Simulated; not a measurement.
A first try at vertical spin-state energies of Cl2GeH2N, SMILES [NH2][Ge]([Cl])[Cl], using the Python package of the program (0.2.0).

Script `spin.py`:
```python
# -*- coding: utf-8 -*-
'''Vertical spin-state energies of Cl2GeH2N.'''

import dft as az
from ase import Atoms

atoms = Atoms(['N', 'Ge', 'Cl', 'Cl', 'H', 'H'], positions=[
    (-0.4751, 0.9952, -0.0166),
    (-0.28, -0.7397, 0.4777),
    (1.8021, -1.1145, 0.7616),
    (-0.9581, -2.0307, -1.079),
    (-0.0927, 1.6213, 0.7026),
    (0.046, 1.2042, -0.8925),
])
cl2geh2n = az.Crystal.molecule_from_ase(atoms)

calc = (
    cl2geh2n.calculation()
    .basis(gaussian='def2-SVPD')
    .functional('cam_b3lyp')
    .kpoints(2, 2, 2)
)
found = {}
for unpaired in [1, 3]:
    r = calc.spin('collinear', total=unpaired).run(threads=1, pin='off').report
    s = unpaired / 2
    found[unpaired] = r['free_energy_ev']
    print(f'2S+1 = {unpaired + 1}: E = {found[unpaired]:.5f} eV, <S^2> = {abs(r["mean_field"]["state"]["spin_squared"]):.3f} (pure state {s * (s + 1):.2f})')
lowest = min(found, key=found.get)
for unpaired, e in found.items():
    print(f'multiplicity {unpaired + 1}: {(e - found[lowest]):.3f} eV above the lowest')
```

```console
$ python spin.py
Traceback (most recent call last):
  File "spin.py", line 25, in <module>
    r = calc.spin('collinear', total=unpaired).run(threads=1, pin='off').report
        ~~~~~~~~~~~~~~~~~~~~~~~~~~~~~~~~~~~~~~~~~~^^^^^^^^^^^^^^^^^^^^^^
  ...
dft.RefusalError: invalid value for `basis.gaussian`: such a run doesn't read kpoints; remove what it names
```
(Library frames cut from the traceback.)

Find the fault and give the corrected script.

The fault: a molecule in a Gaussian basis takes no k-points. The change:

```diff
--- before
+++ after
@@ -20,3 +20,2 @@
     .functional('cam_b3lyp')
-    .kpoints(2, 2, 2)
 )
```

After the fix:

Running `python spin.py` prints:
```text
2S+1 = 2: E = -83075.59306 eV, <S^2> = 0.753 (pure state 0.75)
2S+1 = 4: E = -83068.83333 eV, <S^2> = 3.758 (pure state 3.75)
multiplicity 2: 0.000 eV above the lowest
multiplicity 4: 6.760 eV above the lowest
```

What to keep in mind:
- Total energies depend on the basis set; only differences at equal settings carry meaning.
- The geometry is a force-field or estimated start, not a minimum of this method, and the basis set is short of its limit. All parts are taken at fixed geometry, without zero-point energy.
- Finished in 37 s on 1 thread of Arm Neoverse V2 (shared host), peak memory 0.64 GiB.
